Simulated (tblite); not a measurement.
# CH9AlOSi3 (SMILES C[SiH]1[SiH2][O][AlH][SiH2]1): GFN1-xTB

Aim: a geometry optimisation of CH9AlOSi3. The job is set up through a Python script.

Program for the calculation: tblite 0.8.0.

6 further runs of the same task are left out: 6 set aside as unsound or not needed.

## Step 1: The system as given

The species is CH9AlOSi3 (15 atoms), meant as a singlet with charge 0. As SMILES, `C[SiH]1[SiH2][O][AlH][SiH2]1`. Geometry: a rough force-field guess. This is one conformer, not always the lowest. The run starts from this shape.

Bond lengths: C1–Si2 1.894 Å, Si2–Si3 2.256 Å, Si3–O4 1.623 Å, O4–Al5 1.844 Å, Si2–Si6 2.225 Å, Al5–Si6 2.346 Å, C1–H7 1.127 Å, C1–H8 1.075 Å, C1–H9 1.130 Å, Si2–H10 1.486 Å, Si3–H11 1.460 Å, Si3–H12 1.502 Å, Al5–H13 1.630 Å, Si6–H14 1.466 Å, Si6–H15 1.490 Å. Some angles: C1–Si2–Si3 109.9°, C1–Si2–Si6 111.5°, Si3–Si2–Si6 101.5°, Si2–Si3–O4 110.2°, Si3–O4–Al5 106.8°, O4–Al5–Si6 112.3°, Si2–Si6–Al5 92.1°, C1–Si2–H10 109.2°, Si3–Si2–H10 113.3°, Si6–Si2–H10 111.4°.

## Step 2: A structure relaxation at GFN1-xTB

xtb_job.py

```python
import json
import numpy as np
from tblite.interface import Calculator
from scipy.optimize import minimize

symbols = ["C", "Si", "Si", "O", "Al", "Si", "H", "H", "H", "H", "H", "H", "H", "H", "H"]
numbers = np.array([6, 14, 14, 8, 13, 14, 1, 1, 1, 1, 1, 1, 1, 1, 1])
positions = np.array([
    [0.273300, -2.133000, 0.721900],
    [0.739400, -0.313900, 0.477500],
    [0.631700, 0.217400, -1.712700],
    [-0.892500, 0.594600, -2.123000],
    [-1.549200, 1.686900, -0.789800],
    [-0.798200, 1.045100, 1.338400],
    [-0.753000, -2.238400, 0.268700],
    [0.995400, -2.737000, 0.202400],
    [0.193400, -2.306900, 1.835500],
    [2.076000, -0.067700, 1.077600],
    [1.134300, -0.918600, -2.479400],
    [1.533800, 1.398200, -1.932600],
    [-1.587200, 3.292600, -1.066100],
    [-0.211700, 2.156200, 2.094100],
    [-1.807300, 0.273700, 2.116700],
]) / 0.5291772

tb = Calculator("GFN1-xTB", numbers, positions, charge=0, uhf=0)
tb.set("verbosity", 0)
tb.set("accuracy", 0.01)
last, frames, energies, grads = [None], [], [], []

def fun(x):
    tb.update(x.reshape(-1, 3))
    last[0] = tb.singlepoint(last[0])
    return float(last[0].get('energy')), last[0].get('gradient').ravel()

def show(x):
    e, g = fun(x)
    frames.append(x.reshape(-1, 3).tolist())
    energies.append(e)
    grads.append(g.reshape(-1, 3).tolist())
    print(f"{len(energies) - 1:4d} {e:16.9f} {np.abs(g).max():12.3e} {np.linalg.norm(g):12.3e}")

print("step      energy/Eh       max grad     grad norm")
show(positions.ravel())
opt = minimize(fun, positions.ravel(), jac=True, method="BFGS", callback=show, options={"gtol": 3e-05, "maxiter": 500})
print("converged:", opt.success, "-", opt.message)
fun(opt.x)
res = last[0]
final = opt.x.reshape(-1, 3)
print("final geometry (angstrom)")
for s, p in zip(symbols, final * 0.529177210903):
    print(f"{s:<2} {p[0]:12.6f} {p[1]:12.6f} {p[2]:12.6f}")
print(f"Total energy: {res.get('energy'):.8f} Eh")
eps = np.atleast_2d(res.get("orbital-energies")) * 27.211386
occ = np.atleast_2d(res.get("orbital-occupations"))
filled = occ.sum(axis=0) if eps.shape[0] == 1 else occ[0]
homo = np.nonzero(filled > 0.5)[0].max()
print(f"HOMO {eps[0, homo]:.4f} eV")
if homo + 1 < eps.shape[1]:
    print(f"LUMO {eps[0, homo + 1]:.4f} eV, gap {eps[0, homo + 1] - eps[0, homo]:.4f} eV")
mu = res.get("dipole") * 2.541746
print(f"dipole: {np.linalg.norm(mu):.4f} D, components " + " ".join(f"{c:.4f}" for c in mu))
q = res.get("charges")
print("Charges:", " ".join(f"{s}{i + 1}={c:+.4f}" for i, (s, c) in enumerate(zip(symbols, q))))
out = {k: np.asarray(res.get(k)).tolist() for k in ("energy", "gradient", "charges", "dipole", "orbital-energies", "orbital-occupations")}
out.update(symbols=symbols, positions=(positions * 0.529177210903).tolist(), final=final.tolist(), frames=frames, step_energies=energies, grads=grads, success=bool(opt.success))
json.dump(out, open("results.json", "w"))
```

On the command line:

```bash
python xtb_job.py
```

The log of the run:

```text
step      energy/Eh       max grad     grad norm
   0    -18.568668810    3.134e-02    8.045e-02
   1    -18.573890329    2.053e-02    5.388e-02
   2    -18.579913590    1.409e-02    4.490e-02
   3    -18.582999005    1.627e-02    5.020e-02
   4    -18.588015674    1.475e-02    5.191e-02
   5    -18.594532821    2.001e-02    4.847e-02
   6    -18.597522874    1.638e-02    4.020e-02
   7    -18.600497442    1.107e-02    3.177e-02
   8    -18.602206684    1.331e-02    3.152e-02
   9    -18.604076689    1.489e-02    3.313e-02
  10    -18.606225122    1.246e-02    3.124e-02
  11    -18.607951099    6.872e-03    2.391e-02
  12    -18.608835694    5.266e-03    1.804e-02
  13    -18.609343055    5.765e-03    1.568e-02
  14    -18.609791160    5.502e-03    1.527e-02
  15    -18.610301793    6.417e-03    1.596e-02
  16    -18.610838978    6.110e-03    1.664e-02
  17    -18.611339832    5.126e-03    1.697e-02
  18    -18.611864722    7.491e-03    1.732e-02
  19    -18.612491395    7.943e-03    1.807e-02
  20    -18.613167109    6.332e-03    1.945e-02
  21    -18.613881493    7.296e-03    2.056e-02
  22    -18.614650700    7.860e-03    2.049e-02
  23    -18.615430351    6.901e-03    1.980e-02
  24    -18.616192470    7.528e-03    1.884e-02
  25    -18.616844462    7.138e-03    1.763e-02
  26    -18.617380534    8.308e-03    1.705e-02
[... 185 lines of this table left out ...]
 212    -18.621973709    1.329e-04    3.606e-04
 213    -18.621974028    1.160e-04    3.259e-04
 214    -18.621974321    1.261e-04    3.125e-04
 215    -18.621974674    1.338e-04    3.431e-04
 216    -18.621975243    1.489e-04    4.229e-04
 217    -18.621976123    2.227e-04    5.259e-04
 218    -18.621977159    2.365e-04    5.410e-04
 219    -18.621977873    1.969e-04    4.088e-04
 220    -18.621978303    1.025e-04    2.336e-04
 221    -18.621978486    7.298e-05    1.548e-04
 222    -18.621978586    6.251e-05    1.336e-04
 223    -18.621978636    3.502e-05    8.611e-05
 224    -18.621978659    2.233e-05    5.791e-05
converged: True - Optimization terminated successfully.
final geometry (angstrom)
C      0.645257    -2.259566     0.987303
Si     0.725051    -0.428607     0.403349
Si     0.572385     0.179102    -1.884396
O     -0.319304     1.521571    -1.737540
Al    -1.223075     2.578849    -0.537534
Si    -1.021507     0.956669     1.232794
H     -0.260407    -2.782314     0.655948
H      1.487927    -2.846120     0.599079
H      0.678434    -2.371370     2.077992
H      1.973547     0.055090     1.036868
H     -0.113767    -0.777327    -2.753723
H      1.832190     0.494641    -2.557111
H     -1.594354     3.902940    -1.360204
H     -1.070356     1.470671     2.624117
H     -2.333820     0.254973     1.242257
Total energy: -18.62197866 Eh
HOMO -10.3872 eV
LUMO -7.3332 eV, gap 3.0540 eV
dipole: 2.4977 D, components -0.3519 -0.8265 2.3306
Charges: C1=-0.1961 Si2=+0.1228 Si3=+0.3135 O4=-0.4829 Al5=+0.3827 Si6=+0.1631 H7=+0.0537 H8=+0.0574 H9=+0.0548 H10=-0.0722 H11=-0.0695 H12=-0.0651 H13=-0.1263 H14=-0.0674 H15=-0.0685
```

Run time: 11 s. Hardware: 1 thread of Intel Xeon at 2.70GHz, shared host.

Steps, from the record of the run:

| step | energy from the first frame kept (eV) | largest force (eV/Å) |
| --- | --- | --- |
| 0 | 0.0000 | 1.8561 |
| 9 | -0.9635 | 0.9763 |
| 18 | -1.1754 | 0.4382 |
| 27 | -1.3402 | 0.4019 |
| 36 | -1.4105 | 0.2195 |
| 45 | -1.4305 | 0.0716 |
| 54 | -1.4335 | 0.0511 |
| 63 | -1.4341 | 0.0304 |
| 72 | -1.4347 | 0.0371 |
| 81 | -1.4354 | 0.0371 |
| 90 | -1.4358 | 0.0277 |
| 99 | -1.4360 | 0.0068 |
| 108 | -1.4361 | 0.0057 |
| 117 | -1.4361 | 0.0058 |
| 126 | -1.4361 | 0.0039 |
| 135 | -1.4362 | 0.0038 |
| 144 | -1.4362 | 0.0049 |
| 153 | -1.4363 | 0.0142 |
| 162 | -1.4366 | 0.0274 |
| 171 | -1.4390 | 0.0454 |
| 180 | -1.4423 | 0.0279 |
| 189 | -1.4435 | 0.0222 |
| 198 | -1.4468 | 0.0524 |
| 207 | -1.4500 | 0.0348 |
| 216 | -1.4505 | 0.0084 |
| 224 | -1.4506 | 0.0016 |

After the run. Bond lengths: C1–Si2 1.923 Å, Si2–Si3 2.372 Å, Si3–O4 1.618 Å, O4–Al5 1.837 Å, Si2–Si6 2.379 Å, Al5–Si6 2.410 Å, C1–H7 1.097 Å, C1–H8 1.098 Å, C1–H9 1.097 Å, Si2–H10 1.481 Å, Si3–H11 1.463 Å, Si3–H12 1.463 Å, Al5–H13 1.602 Å, Si6–H14 1.484 Å, Si6–H15 1.488 Å. Some angles: C1–Si2–Si3 122.3°, C1–Si2–Si6 114.7°, Si3–Si2–Si6 98.0°, Si2–Si3–O4 99.2°, Si3–O4–Al5 143.9°, O4–Al5–Si6 92.9°, Si2–Si6–Al5 101.4°, C1–Si2–H10 102.5°, Si3–Si2–H10 112.5°, Si6–Si2–H10 106.2°.

## Step 3: What came out

Level: GFN1-xTB.

```
               quantity         value
total energy at the end  -18.62198 Eh
          dipole moment        2.50 D
            HOMO energy     -10.39 eV
            LUMO energy      -7.33 eV
          HOMO–LUMO gap       3.05 eV
```

What this shows: At the final geometry: Bond lengths: C1–Si2 1.923 Å, Si2–Si3 2.372 Å, Si3–O4 1.618 Å, O4–Al5 1.837 Å, Si2–Si6 2.379 Å, Al5–Si6 2.410 Å, C1–H7 1.097 Å, C1–H8 1.098 Å, C1–H9 1.097 Å, Si2–H10 1.481 Å, Si3–H11 1.463 Å, Si3–H12 1.463 Å, Al5–H13 1.602 Å, Si6–H14 1.484 Å, Si6–H15 1.488 Å. Some angles: C1–Si2–Si3 122.3°, C1–Si2–Si6 114.7°, Si3–Si2–Si6 98.0°, Si2–Si3–O4 99.2°, Si3–O4–Al5 143.9°, O4–Al5–Si6 92.9°, Si2–Si6–Al5 101.4°, C1–Si2–H10 102.5°, Si3–Si2–H10 112.5°, Si6–Si2–H10 106.2°. The optimisation took 224 steps and changed the energy by -1.451 eV.
